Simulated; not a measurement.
# MgCd3S4: further runs on a relaxed guess

Aim: for this structure of MgCd3S4, get its elastic tensor and locate the band edges and the effective masses.

Computed with an electronic-structure code (DFT PBE, scalar-relativistic, plane waves, PAW, unless a step's input says otherwise).

## Step 1: The starting structure

It takes space group P4/mmm (No. 123, tetragonal). The conventional cell has a = 3.844 Å, b = 3.844 Å, c = 10.894 Å, α = 90.00°, β = 90.00°, γ = 90.00°. Around Mg (site symmetry 4/mmm) lie 6 S at 2.66 to 2.72 Å. Cd (site symmetry 4/mmm) has 6 S at 2.72 to 2.79 Å as nearest neighbours. Cd (site symmetry 4mm) has 6 S at 2.69 to 2.75 Å as nearest neighbours. S (site symmetry 4mm) has 1 Mg at 2.66 Å and 5 Cd at 2.72 to 2.79 Å as nearest neighbours. Around S (site symmetry 4/mmm) lie 2 Cd at 2.69 Å and 4 Mg at 2.72 Å. Around S (site symmetry 4/mmm) lie 6 Cd at 2.72 to 2.75 Å.

As a file:

```cif
data_structure
_symmetry_space_group_name_H-M 'P 1'
_symmetry_Int_Tables_number 1
_cell_length_a 3.8442
_cell_length_b 3.8442
_cell_length_c 10.8939
_cell_angle_alpha 90.000
_cell_angle_beta 90.000
_cell_angle_gamma 90.000
_cell_volume 160.99
loop_
_atom_site_label
_atom_site_type_symbol
_atom_site_fract_x
_atom_site_fract_y
_atom_site_fract_z
_atom_site_occupancy
Mg1 Mg 0.00000 0.00000 0.50000 1
Cd1 Cd 0.00000 0.00000 0.00000 1
Cd2 Cd 0.50000 0.50000 0.25263 1
Cd3 Cd 0.50000 0.50000 0.74737 1
S1 S 0.00000 0.00000 0.25618 1
S2 S 0.50000 0.50000 0.50000 1
S3 S 0.00000 0.00000 0.74382 1
S4 S 0.50000 0.50000 0.00000 1
```

It is the end of an earlier relaxation with the same method, from a generated guess; it needn't be the stable form of this composition. At a tolerance of 0.02 Å it has space group P4/mmm (No. 123); it has 20.12 Å³/atom, an uncorrected energy of -0.74 eV/atom over the elements and, on its mesh, gap 0.25 eV.

## Step 2: Elastic constants, atoms relaxed

The input, input.yaml:

```yaml
crystal:
  lattice:
    - [3.8443442788, 0.0, 0.0]
    - [0.0, 3.8443442788, 0.0]
    - [0.0, 0.0, 10.8934764804]
  atoms:
    - { symbol: Mg, position: [0.0, 0.0, 0.5] }
    - { symbol: Cd, position: [0.0, 0.0, 0.0] }
    - { symbol: Cd, position: [0.5, 0.5, 0.2526377023] }
    - { symbol: Cd, position: [0.5, 0.5, 0.7473622977] }
    - { symbol: S, position: [0.0, 0.0, 0.2562682843] }
    - { symbol: S, position: [0.5, 0.5, 0.5] }
    - { symbol: S, position: [0.0, 0.0, 0.7437317157] }
    - { symbol: S, position: [0.5, 0.5, 0.0] }
basis:
  ecutwfc: 420
kpoints:
  mp_grid: { grid: [10, 10, 4] }
hamiltonian:
  xc: pbe
scf:
  occupations: { method: fixed }
output:
  forces: true
  stress: true
  eigenvalues: true
elastic:
  mode: relaxed_ion
  stencil: two_point
```

On the command line:

```console
> dft run input.yaml --threads 1 --pin off --max-ram 2560MiB --backend cpu --events-out ev --progress --plain --runs-dir out
```

What it wrote:

```text
Warning: RAYON_NUM_THREADS=1 ignored (pool sized by the plan → 1); use --threads N
Engine: dft, x86_64-unknown-linux-gnu
Pseudopotentials: kind: paw
Pseudopotential: Mg, paw, valence charge 10, recommended cutoff 420 eV (normal), Mg.paw
Pseudopotential: Cd, paw, valence charge 20, recommended cutoff 420 eV (normal), Cd.paw
Pseudopotential: S, paw, valence charge 6, recommended cutoff 420 eV (normal), S.paw
Functional definition: PBE
  parameter kappa = 0.804
  parameter beta = 0.06672455060314922
  exchange = pbe_x(kappa = kappa, mu = beta*pi^2/3)
  correlation = pbe_c(beta = beta)
Crystal: 8 atoms, lattice volume = 160.995 Å³
Basis set: ecut = 420 eV, 3173 PW (Γ), exchange–correlation on 54×54×150 points (8 copies of the dense FFT grid, shifted against one another)
Bands: 57, of which v1, the nominal top of the filled ones, is band 47 counted from 1 (46 counted from 0)
Symmetry: 16 space group operations
Space group: P4/mmm (ITA 123), of the structure as read, at distance tolerance 5.4e-5 Å
k-points: 63 of 400
Non-local potential: Mg, projectors of the file, l = 0: 3, l = 1: 2, l = 2: 1
Non-local potential: Cd, projectors of the file, l = 0: 3, l = 1: 2, l = 2: 2, l = 3: 1
Non-local potential: S, projectors of the file, l = 0: 2, l = 1: 2, l = 2: 2
PAW form: soft (Blöchl's): semilocal exchange-correlation on the pseudo side does not see the compensation charge
PAW one-centre angular grid: Mg, 110 points (default); XC on 64 Gauss nodes
PAW one-centre angular grid: Cd, 590 points (default); XC on 64 Gauss nodes
PAW one-centre angular grid: S, 110 points (default); XC on 64 Gauss nodes
Initial density: superposition of atomic densities (neutral atoms: chi_scale 0, normalization atom), corrected by the library's trained network
Initial wavefunctions: pseudopotential atomic-orbital guess
Functional: x = pbe(κ = 0.804, μ = 0.2195149727645171), c = pbe(β = 0.06672455060314922)
SCF iter   1: F=—  HF=-30301.300144 eV  |F-HF|=—  |Δ(HF+E_count)|=         —  Δρ=1.01e-3  dr2=6.08e-3  ethr=1.77e-3  ⟨swp⟩=4.7  Hψ=10850  notcnv=0  defer=458
preconditioner: auto → Resta (q_TF=auto, 2.494 Å⁻¹)  ε∞=5.2  [insulator: Δε(μ)=0.273 eV  Ē_g=11.268 eV  n_scr=48 (ndim 8)  ℏωp=23.0 eV  f_vac=0.001  ε∞_Penn≈5.2]
SCF iter   2: F=—  HF=-30301.300687 eV  |F-HF|=—  |Δ(HF+E_count)|=   5.44e-4  Δρ=5.73e-4  dr2=1.54e-3  ethr=6.46e-6  ⟨swp⟩=2.2  Hψ=6158  notcnv=0  defer=504
SCF iter   3: F=—  HF=-30301.300511 eV  |F-HF|=—  |Δ(HF+E_count)|=   1.76e-4  Δρ=2.02e-4  dr2=1.47e-4  ethr=1.64e-6  ⟨swp⟩=2.0  Hψ=4595  notcnv=0  defer=503
SCF iter   4: F=—  HF=-30301.300497 eV  |F-HF|=—  |Δ(HF+E_count)|=   1.46e-5  Δρ=4.53e-5  dr2=5.59e-6  ethr=1.56e-7  ⟨swp⟩=2.0  Hψ=5053  notcnv=0  defer=374
SCF iter   5: F=—  HF=-30301.300422 eV  |F-HF|=—  |Δ(HF+E_count)|=   7.47e-5  Δρ=2.14e-5  dr2=5.84e-7  ethr=5.95e-9  ⟨swp⟩=2.0  Hψ=6035  notcnv=0  defer=331
SCF iter   6: F=—  HF=-30301.300422 eV  |F-HF|=—  |Δ(HF+E_count)|=   1.05e-8  Δρ=5.03e-6  dr2=3.30e-8  ethr=6.21e-10  ⟨swp⟩=2.0  Hψ=6216  notcnv=0  defer=331
SCF iter   7: F=—  HF=-30301.300422 eV  |F-HF|=—  |Δ(HF+E_count)|=   2.76e-8  Δρ=1.50e-6  dr2=3.52e-9  ethr=3.51e-11  ⟨swp⟩=2.0  Hψ=6026  notcnv=0  defer=331
SCF iter   8: F=—  HF=-30301.300422 eV  |F-HF|=—  |Δ(HF+E_count)|=  8.26e-10  Δρ=3.85e-7  dr2=2.30e-10  ethr=3.74e-12  ⟨swp⟩=2.0  Hψ=6027  notcnv=0  defer=331
SCF iter   9: F=—  HF=-30301.300422 eV  |F-HF|=—  |Δ(HF+E_count)|=  1.49e-10  Δρ=7.64e-8  dr2=9.59e-12  ethr=2.45e-13 (applied; sched 1.00e-12)  ⟨swp⟩=2.0  Hψ=5215  notcnv=0  defer=331
SCF iter  10: F=—  HF=-30301.300422 eV  |F-HF|=—  |Δ(HF+E_count)|=  1.82e-11  Δρ=2.10e-8  dr2=9.19e-13  ethr=1.02e-14 (applied; sched 1.00e-12)  ⟨swp⟩=2.0  Hψ=5279  notcnv=0  defer=331
SCF iter  11: F=-30301.300422 eV  HF=-30301.300422 eV  |F-HF|=3.64e-12  |Δ(HF+E_count)|=  7.28e-12  Δρ=6.30e-9  dr2=8.17e-14  ethr=1.00e-12  ⟨swp⟩=11.8  Hψ=18123  notcnv=0
SCF 1 converged in 11 iterations: F = -30301.300422 eV  dr2 = 8.17e-14
relax step   1: F+E_penalty+E_count = -30301.30042189 eV  Δ(F+E_penalty+E_count) = +0.000e0 eV  max|allowed force component| = 2.963e-4 eV/Å  Δτ_max = 0.0000 Å  (11 SCF iters, accepted)
Initial density: handed on by an earlier stage of this run
Initial wavefunctions: pseudopotential atomic-orbital guess (no wavefunctions were taken with the density)
iter 1 solved again at ethr=4.25e-7 eV; its pass at ethr=3.10e-3 eV (dr2=4.00e-4 eV) is discarded
SCF iter   1: F=—  HF=-30301.300587 eV  |F-HF|=—  |Δ(HF+E_count)|=         —  Δρ=3.54e-4  dr2=3.57e-4  ethr=4.25e-7  ⟨swp⟩=3.0  Hψ=19077  notcnv=0  defer=491
preconditioner: auto → Resta (q_TF=auto, 2.494 Å⁻¹)  ε∞=5.2  [insulator: Δε(μ)=0.253 eV  Ē_g=11.283 eV  n_scr=48 (ndim 8)  ℏωp=23.0 eV  f_vac=0.000  ε∞_Penn≈5.2]
SCF iter   2: F=—  HF=-30301.300498 eV  |F-HF|=—  |Δ(HF+E_count)|=   8.90e-5  Δρ=1.10e-4  dr2=3.34e-5  ethr=3.80e-7  ⟨swp⟩=2.0  Hψ=4821  notcnv=0  defer=454
SCF iter   3: F=—  HF=-30301.300399 eV  |F-HF|=—  |Δ(HF+E_count)|=   9.93e-5  Δρ=1.62e-5  dr2=4.52e-7  ethr=3.56e-8  ⟨swp⟩=2.0  Hψ=4899  notcnv=0  defer=343
SCF iter   4: F=—  HF=-30301.300422 eV  |F-HF|=—  |Δ(HF+E_count)|=   2.33e-5  Δρ=5.93e-6  dr2=5.38e-8  ethr=4.81e-10  ⟨swp⟩=2.0  Hψ=6153  notcnv=0  defer=332
SCF iter   5: F=—  HF=-30301.300422 eV  |F-HF|=—  |Δ(HF+E_count)|=   3.14e-9  Δρ=1.41e-6  dr2=4.31e-9  ethr=5.72e-11  ⟨swp⟩=2.0  Hψ=5146  notcnv=0  defer=332
SCF iter   6: F=—  HF=-30301.300422 eV  |F-HF|=—  |Δ(HF+E_count)|=   1.41e-9  Δρ=6.13e-7  dr2=5.77e-10  ethr=4.58e-12  ⟨swp⟩=2.0  Hψ=5940  notcnv=0  defer=332
SCF iter   7: F=—  HF=-30301.300422 eV  |F-HF|=—  |Δ(HF+E_count)|=  6.18e-11  Δρ=2.25e-7  dr2=6.08e-11  ethr=6.13e-13 (applied; sched 1.00e-12)  ⟨swp⟩=2.0  Hψ=6218  notcnv=0  defer=332
SCF iter   8: F=—  HF=-30301.300422 eV  |F-HF|=—  |Δ(HF+E_count)|=  3.64e-12  Δρ=4.36e-8  dr2=3.49e-12  ethr=6.47e-14 (applied; sched 1.00e-12)  ⟨swp⟩=2.0  Hψ=6199  notcnv=0  defer=332
SCF iter   9: F=—  HF=-30301.300422 eV  |F-HF|=—  |Δ(HF+E_count)|=  7.28e-12  Δρ=9.48e-9  dr2=1.83e-13  ethr=3.71e-15 (applied; sched 1.00e-12)  ⟨swp⟩=2.0  Hψ=5163  notcnv=0  defer=332
SCF iter  10: F=-30301.300422 eV  HF=-30301.300422 eV  |F-HF|=3.64e-12  |Δ(HF+E_count)|=    0.00e0  Δρ=3.07e-9  dr2=2.21e-14  ethr=1.00e-12  ⟨swp⟩=4.0  Hψ=10372  notcnv=0
SCF 2 converged in 10 iterations: F = -30301.300422 eV  dr2 = 2.21e-14
relax step   2: F+E_penalty+E_count = -30301.30042191 eV  Δ(F+E_penalty+E_count) = -1.431e-8 eV  max|allowed force component| = 7.107e-5 eV/Å  Δτ_max = 0.0001 Å  (10 SCF iters, accepted)
Initial wavefunctions: those handed on with the density
iter 1 solved again at ethr=8.76e-12 eV; its pass at ethr=3.10e-3 eV (dr2=8.24e-9 eV) is discarded
SCF iter   1: F=—  HF=-30301.300519 eV  |F-HF|=—  |Δ(HF+E_count)|=         —  Δρ=2.89e-6  dr2=7.21e-9  ethr=8.76e-12  ⟨swp⟩=2.0  Hψ=12647  notcnv=0  defer=330
preconditioner: auto → Resta (q_TF=auto, 2.494 Å⁻¹)  ε∞=5.2  [insulator: Δε(μ)=0.253 eV  Ē_g=11.281 eV  n_scr=48 (ndim 8)  ℏωp=23.0 eV  f_vac=0.000  ε∞_Penn≈5.2]
SCF iter   2: F=—  HF=-30301.300422 eV  |F-HF|=—  |Δ(HF+E_count)|=   9.70e-5  Δρ=1.41e-6  dr2=2.56e-9  ethr=7.66e-12  ⟨swp⟩=3.0  Hψ=8222  notcnv=0  defer=330
SCF iter   3: F=—  HF=-30301.300422 eV  |F-HF|=—  |Δ(HF+E_count)|=  6.11e-10  Δρ=9.32e-7  dr2=9.38e-10  ethr=2.72e-12  ⟨swp⟩=2.0  Hψ=3573  notcnv=0  defer=330
SCF iter   4: F=—  HF=-30301.300422 eV  |F-HF|=—  |Δ(HF+E_count)|=  6.88e-10  Δρ=2.81e-7  dr2=7.49e-11  ethr=9.98e-13 (applied; sched 1.00e-12)  ⟨swp⟩=2.0  Hψ=5278  notcnv=0  defer=330
SCF iter   5: F=—  HF=-30301.300422 eV  |F-HF|=—  |Δ(HF+E_count)|=  8.00e-11  Δρ=1.09e-7  dr2=1.15e-11  ethr=7.97e-14 (applied; sched 1.00e-12)  ⟨swp⟩=2.0  Hψ=5266  notcnv=0  defer=330
SCF iter   6: F=—  HF=-30301.300422 eV  |F-HF|=—  |Δ(HF+E_count)|=  1.82e-11  Δρ=6.41e-8  dr2=3.86e-12  ethr=1.22e-14 (applied; sched 1.00e-12)  ⟨swp⟩=2.0  Hψ=5236  notcnv=0  defer=330
SCF iter   7: F=—  HF=-30301.300422 eV  |F-HF|=—  |Δ(HF+E_count)|=    0.00e0  Δρ=3.53e-8  dr2=1.17e-12  ethr=4.11e-15 (applied; sched 1.00e-12)  ⟨swp⟩=2.0  Hψ=5214  notcnv=0  defer=330
SCF iter   8: F=—  HF=-30301.300422 eV  |F-HF|=—  |Δ(HF+E_count)|=  1.09e-11  Δρ=1.48e-8  dr2=1.93e-13  ethr=1.25e-15 (applied; sched 1.00e-12)  ⟨swp⟩=2.0  Hψ=5270  notcnv=0  defer=330
SCF iter   9: F=-30301.300422 eV  HF=-30301.300422 eV  |F-HF|=0.00e0  |Δ(HF+E_count)|=  3.64e-12  Δρ=6.19e-9  dr2=3.35e-14  ethr=1.00e-12  ⟨swp⟩=4.0  Hψ=10060  notcnv=0
SCF 3 converged in 9 iterations: F = -30301.300422 eV  dr2 = 3.35e-14
relax step   3: F+E_penalty+E_count = -30301.30042191 eV  Δ(F+E_penalty+E_count) = -1.157e-9 eV  max|allowed force component| = 6.114e-6 eV/Å  Δτ_max = 0.0000 Å  (9 SCF iters, accepted)
[... from here on, the SCF cycles and remarks between the steps are left out ...]
relax step   1: F+E_penalty+E_count = -30301.30016696 eV  Δ(F+E_penalty+E_count) = +0.000e0 eV  max|allowed force component| = 8.239e-4 eV/Å  Δτ_max = 0.0000 Å  (12 SCF iters, accepted)
relax step   2: F+E_penalty+E_count = -30301.30016708 eV  Δ(F+E_penalty+E_count) = -1.224e-7 eV  max|allowed force component| = 4.519e-5 eV/Å  Δτ_max = 0.0001 Å  (7 SCF iters, accepted)
relax step   1: F+E_penalty+E_count = -30301.30017788 eV  Δ(F+E_penalty+E_count) = +0.000e0 eV  max|allowed force component| = 8.027e-4 eV/Å  Δτ_max = 0.0000 Å  (12 SCF iters, accepted)
relax step   2: F+E_penalty+E_count = -30301.30017799 eV  Δ(F+E_penalty+E_count) = -1.117e-7 eV  max|allowed force component| = 1.648e-4 eV/Å  Δτ_max = 0.0002 Å  (8 SCF iters, accepted)
relax step   3: F+E_penalty+E_count = -30301.30017799 eV  Δ(F+E_penalty+E_count) = -5.864e-9 eV  max|allowed force component| = 1.802e-5 eV/Å  Δτ_max = 0.0000 Å  (7 SCF iters, accepted)
relax step   1: F+E_penalty+E_count = -30301.30017784 eV  Δ(F+E_penalty+E_count) = +0.000e0 eV  max|allowed force component| = 2.917e-3 eV/Å  Δτ_max = 0.0000 Å  (12 SCF iters, accepted)
relax step   2: F+E_penalty+E_count = -30301.30017997 eV  Δ(F+E_penalty+E_count) = -2.131e-6 eV  max|allowed force component| = 4.267e-4 eV/Å  Δτ_max = 0.0006 Å  (9 SCF iters, accepted)
relax step   3: F+E_penalty+E_count = -30301.30018000 eV  Δ(F+E_penalty+E_count) = -2.889e-8 eV  max|allowed force component| = 1.678e-4 eV/Å  Δτ_max = 0.0001 Å  (8 SCF iters, accepted)
relax step   4: F+E_penalty+E_count = -30301.30018001 eV  Δ(F+E_penalty+E_count) = -4.857e-9 eV  max|allowed force component| = 1.543e-8 eV/Å  Δτ_max = 0.0000 Å  (8 SCF iters, accepted)
relax step   1: F+E_penalty+E_count = -30301.30017461 eV  Δ(F+E_penalty+E_count) = +0.000e0 eV  max|allowed force component| = 2.863e-3 eV/Å  Δτ_max = 0.0000 Å  (12 SCF iters, accepted)
relax step   2: F+E_penalty+E_count = -30301.30017678 eV  Δ(F+E_penalty+E_count) = -2.173e-6 eV  max|allowed force component| = 4.244e-4 eV/Å  Δτ_max = 0.0007 Å  (9 SCF iters, accepted)
relax step   3: F+E_penalty+E_count = -30301.30017681 eV  Δ(F+E_penalty+E_count) = -2.909e-8 eV  max|allowed force component| = 1.739e-4 eV/Å  Δτ_max = 0.0001 Å  (7 SCF iters, accepted)
relax step   4: F+E_penalty+E_count = -30301.30017682 eV  Δ(F+E_penalty+E_count) = -5.377e-9 eV  max|allowed force component| = 2.728e-8 eV/Å  Δτ_max = 0.0000 Å  (8 SCF iters, accepted)
relax step   1: F+E_penalty+E_count = -30301.30034830 eV  Δ(F+E_penalty+E_count) = +0.000e0 eV  max|allowed force component| = 1.369e-3 eV/Å  Δτ_max = 0.0000 Å  (10 SCF iters, accepted)
iter 1 solved again at ethr=1.57e-9 eV; its pass at ethr=3.10e-3 eV (dr2=1.48e-6 eV) is discarded
SCF iter   1: F=—  HF=-30301.300446 eV  |F-HF|=—  |Δ(HF+E_count)|=         —  Δρ=4.72e-5  dr2=1.53e-6  ethr=1.57e-9  ⟨swp⟩=2.3  Hψ=24082  notcnv=0  defer=676
preconditioner: auto → Resta (q_TF=auto, 2.494 Å⁻¹)  ε∞=5.2  [insulator: Δε(μ)=0.253 eV  Ē_g=11.282 eV  n_scr=48 (ndim 8)  ℏωp=23.0 eV  f_vac=0.000  ε∞_Penn≈5.2]
SCF iter   2: F=—  HF=-30301.300349 eV  |F-HF|=—  |Δ(HF+E_count)|=   9.72e-5  Δρ=2.55e-5  dr2=4.68e-7  ethr=1.57e-9  ⟨swp⟩=2.0  Hψ=12599  notcnv=0  defer=676
SCF iter   3: F=—  HF=-30301.300349 eV  |F-HF|=—  |Δ(HF+E_count)|=   2.92e-8  Δρ=4.08e-6  dr2=3.13e-8  ethr=4.98e-10  ⟨swp⟩=2.1  Hψ=10250  notcnv=0  defer=676
SCF iter   4: F=—  HF=-30301.300349 eV  |F-HF|=—  |Δ(HF+E_count)|=   2.75e-9  Δρ=1.17e-6  dr2=2.99e-9  ethr=3.33e-11  ⟨swp⟩=2.1  Hψ=10521  notcnv=0  defer=676
SCF iter   5: F=—  HF=-30301.300349 eV  |F-HF|=—  |Δ(HF+E_count)|=  4.73e-11  Δρ=3.68e-7  dr2=1.52e-10  ethr=3.19e-12  ⟨swp⟩=2.0  Hψ=10609  notcnv=0  defer=676
SCF iter   6: F=—  HF=-30301.300349 eV  |F-HF|=—  |Δ(HF+E_count)|=  1.06e-10  Δρ=1.18e-7  dr2=2.04e-11  ethr=1.62e-13 (applied; sched 1.00e-12)  ⟨swp⟩=2.0  Hψ=10916  notcnv=0  defer=676
SCF iter   7: F=—  HF=-30301.300349 eV  |F-HF|=—  |Δ(HF+E_count)|=  7.28e-12  Δρ=4.43e-8  dr2=2.48e-12  ethr=2.17e-14 (applied; sched 1.00e-12)  ⟨swp⟩=2.0  Hψ=12130  notcnv=0  defer=676
SCF iter   8: F=—  HF=-30301.300349 eV  |F-HF|=—  |Δ(HF+E_count)|=  3.64e-12  Δρ=1.20e-8  dr2=2.00e-13  ethr=2.64e-15 (applied; sched 1.00e-12)  ⟨swp⟩=2.0  Hψ=12119  notcnv=0  defer=676
SCF iter   9: F=-30301.300349 eV  HF=-30301.300349 eV  |F-HF|=1.09e-11  |Δ(HF+E_count)|=  7.28e-12  Δρ=3.05e-9  dr2=1.65e-14  ethr=1.00e-12  ⟨swp⟩=4.0  Hψ=22492  notcnv=0
SCF 23 converged in 9 iterations: F = -30301.300349 eV  dr2 = 1.65e-14
relax step   2: F+E_penalty+E_count = -30301.30034857 eV  Δ(F+E_penalty+E_count) = -2.708e-7 eV  max|allowed force component| = 5.238e-4 eV/Å  Δτ_max = 0.0010 Å  (9 SCF iters, accepted)
SCF iter   1: F=—  HF=-30301.300446 eV  |F-HF|=—  |Δ(HF+E_count)|=         —  Δρ=2.29e-5  dr2=3.55e-7  ethr=3.38e-9  ⟨swp⟩=4.9  Hψ=25139  notcnv=0  defer=868
SCF iter   2: F=—  HF=-30301.300349 eV  |F-HF|=—  |Δ(HF+E_count)|=   9.71e-5  Δρ=1.22e-5  dr2=9.96e-8  ethr=3.77e-10  ⟨swp⟩=2.0  Hψ=14387  notcnv=0  defer=868
SCF iter   3: F=—  HF=-30301.300349 eV  |F-HF|=—  |Δ(HF+E_count)|=   7.09e-9  Δρ=2.42e-6  dr2=1.02e-8  ethr=1.06e-10  ⟨swp⟩=2.0  Hψ=10193  notcnv=0  defer=867
SCF iter   4: F=—  HF=-30301.300349 eV  |F-HF|=—  |Δ(HF+E_count)|=  2.29e-10  Δρ=7.10e-7  dr2=1.01e-9  ethr=1.09e-11  ⟨swp⟩=2.0  Hψ=8927  notcnv=0  defer=867
Step cancelled. What follows is not a result of the run: it is the report of the last solve that finished, which converged after 9 SCF iterations.
Free energy (F): -30301.300349 eV
Harris-Foulkes:  -30301.300349 eV  (|F-HF|=1.09e-11)
Internal energy: -30301.300349 eV  (E = F + TS)
E sigma→0 (E₀):  -30301.300349 eV
Fermi energy:    8.868857 eV
--- Per-component energies (eV) ---
  E_band       = -1689.183781
  E_kinetic    = 2017.914596
  E_local      = -12985.546290  (includes V_loc(G=0)·N_el)
  E_nonlocal   = 312.701393
  E_hartree    = 5846.415938
  E_xc         = -947.768224
  E_vxc        = -1052.326488  (∫ρ·V_xc dr)
  E_paw        = -14947.356415  (= ΣΔE_a)
  E_vpaw       = -1674.758918  (= ΣTr[D̂ρ^β])
  E_aug_tail   = 0.000047  (compensation charges beyond the density's cutoff)
  E_ewald      = -9597.661393
  E_smearing   = -0.000000  (= −TS)
  E_closure    = 0.000000  (closes the sum)
  Σ components = -30301.300349   (vs F -30301.300349, Δ=0.00e0)
--- Forces (eV/Å), atoms counted from 1 ---
  atom   1  Mg     0.00000000     0.00000000     0.00000000
  atom   2  Cd     0.00000000     0.00000000     0.00000000
  atom   3  Cd     0.00000000     0.00022889     0.00000826
  atom   4  Cd     0.00000000    -0.00022889    -0.00000826
  atom   5  S      0.00000000     0.00052376     0.00001028
  atom   6  S      0.00000000     0.00000000     0.00000000
  atom   7  S      0.00000000    -0.00052376    -0.00001028
  atom   8  S      0.00000000     0.00000000     0.00000000
  max |Σ_I F_I| component: 0.00e0 eV/Å
End of that report.
Error: SIGTERM received: cancelled by the caller after 4 completed SCF iterations
```

Run time: 6.1 min. Hardware: 1 thread of AMD EPYC 9R45 (Zen 5), shared host.

The run hit its time limit, so its numbers aren't used.

## Step 3: Seeking the band edges over the whole zone

The input, input.yaml:

```yaml
crystal:
  lattice:
    - [3.844190134, 0.0, 0.0]
    - [0.0, 3.844190134, 0.0]
    - [0.0, 0.0, 10.8938736167]
  atoms:
    - { symbol: Mg, position: [0.0, 0.0, 0.5] }
    - { symbol: Cd, position: [0.0, 0.0, 0.0] }
    - { symbol: Cd, position: [0.5, 0.5, 0.2526260243] }
    - { symbol: Cd, position: [0.5, 0.5, 0.7473739757] }
    - { symbol: S, position: [0.0, 0.0, 0.2561822256] }
    - { symbol: S, position: [0.5, 0.5, 0.5] }
    - { symbol: S, position: [0.0, 0.0, 0.7438177744] }
    - { symbol: S, position: [0.5, 0.5, 0.0] }
basis:
  ecutwfc: 420
kpoints:
  mp_grid: { grid: [10, 10, 4] }
  band_path: { path: [VBM, CBM], npoints: 2 }
hamiltonian:
  xc: pbe
scf:
  occupations: { method: gaussian, width: 0.01 }
output:
  forces: false
  stress: false
  eigenvalues: true
checkpoint:
  read: start.run
  write: ck
  compress: false
  write_wavefunctions: false
  write_every: 100000
```

On the command line:

```console
> dft run input.yaml --threads 1 --pin off --max-ram 2560MiB --backend cpu --events-out ev --progress --plain --runs-dir out
```

What it wrote, shortened:

```text
[...]
SCF converged after 2 iterations
Free energy (F): -30301.300521 eV
[...]
E sigma→0 (E₀):  -30301.300521 eV
Fermi energy:    8.995653 eV
[...]
--- Band table (eV; the first three rows and the last of 63) ---
[...]
```

Run time: 27 s. Hardware: 1 thread of AMD EPYC 9R45 (Zen 5), shared host; peak memory 0.66 GiB.

start.run is the saved state of the run that this one goes on from.

[end of part 1 of 2]
